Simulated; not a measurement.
# Zr3Cd: candidate structures, part 4 of 4

Which of 2 starting structures gives the lowest energy for Zr3Cd? Each is relaxed alike.

DFT PBE, scalar-relativistic, plane waves, PAW. Earlier steps stand in the parts before.

**9. Variant: ecutwfc 44.1 Ry, occupations.width 0.025, accuracy medium**

Input file input.yaml:

```yaml
crystal:
  lattice:
    - [6.2974611719, 0.0, 0.0]
    - [-3.1487305859, 5.4537613542, 0.0]
    - [0.0, 0.0, 5.199325925]
  atoms:
    - { symbol: Zr, position: [0.831624286, 0.663248572, 0.25] }
    - { symbol: Zr, position: [0.168375714, 0.831624286, 0.75] }
    - { symbol: Zr, position: [0.336751428, 0.168375714, 0.25] }
    - { symbol: Zr, position: [0.168375714, 0.336751428, 0.75] }
    - { symbol: Zr, position: [0.831624286, 0.168375714, 0.25] }
    - { symbol: Zr, position: [0.663248572, 0.831624286, 0.75] }
    - { symbol: Cd, position: [0.3333333333, 0.6666666667, 0.25] }
    - { symbol: Cd, position: [0.6666666667, 0.3333333333, 0.75] }
basis:
  ecutwfc: "44.1 Ry"
kpoints:
  mp_grid: { grid: [6, 6, 8] }
hamiltonian:
  xc: pbe
scf:
  occupations: { method: gaussian, width: 0.025 }
output:
  forces: true
  eigenvalues: true
  stress: true
accuracy: medium
```

Launch:

```sh
dft run input.yaml --threads 1 --pin off --max-ram 2560MiB --backend cpu --events-out ev --progress --plain --runs-dir out
```

What it wrote (excerpt; [...] marks lines left out):

```text
Warning: RAYON_NUM_THREADS=1 ignored (pool sized by the plan → 1); use --threads N
[...]
Pseudopotentials: kind: paw
Pseudopotential: Zr, paw, valence charge 12, recommended cutoff 420 eV (normal), Zr.paw
Pseudopotential: Cd, paw, valence charge 20, recommended cutoff 420 eV (normal), Cd.paw
Functional definition: PBE
[...]
Crystal: 8 atoms, lattice volume = 178.570 Å³
[...]
  atom   5  Zr    -0.00064056     0.00036983     0.00000000
  atom   6  Zr    -0.00064056    -0.00036983     0.00000000
  atom   7  Cd     0.00000000     0.00000000     0.00000000
  atom   8  Cd     0.00000000    -0.00000000     0.00000000
[...]
--- Stress (GPa, compression-positive) ---
       -0.087022      -0.000000       0.000000
        0.000000      -0.087022       0.000000
        0.000000       0.000000       0.004196
  P = ⅓ Tr σ = -0.0566 GPa (-0.566 kbar)
--- Band table (eV; the first three rows and the last of 35) ---
[...]
```

Wall time 33 s (1 thread of Intel Xeon Platinum 8488C (Sapphire Rapids), shared host); peak memory 0.87 GiB.

```
    run     ending        energy change  pressure (GPa)  gap (eV)  force (eV/Å)  cycles     time
 step 8  converged                    0             0.0      0.00          0.00       -  2.2 min
variant  converged  -0.4 meV/atom (σ→0)            -0.1      0.00          0.00       7     33 s
```

Changing the cutoff, smearing and accuracy level leaves the energy as it was (-0.4 meV/atom).

**10. Ranking**

What follows sums up all 4 parts.

Formation energies count from the elements, computed with the same settings in runs not shown here.

```
candidate                                   start  space group at the end  atoms  volume (Å³/atom)  energy above the lowest (meV/atom)  gap on the mesh (eV)  formation energy (eV/atom)
        B  Ni3Sn (D0_19) type (P6_3/mmc, No. 194)                P6_3/mmc      8             22.32                                 0.0                  0.00                      -0.039
        A       BiF3 (D0_3) type (Fm-3m, No. 225)                   Fm-3m      4             22.08                                86.8                  0.00                      +0.048
```

In words: The lowest is B, in P6_3/mmc; A follows 87 meV/atom higher. Other structures, not tried here, may lie lower. With -0.04 eV/atom the lowest lies under the elements, which doesn't yet make it stable against other compounds of them.
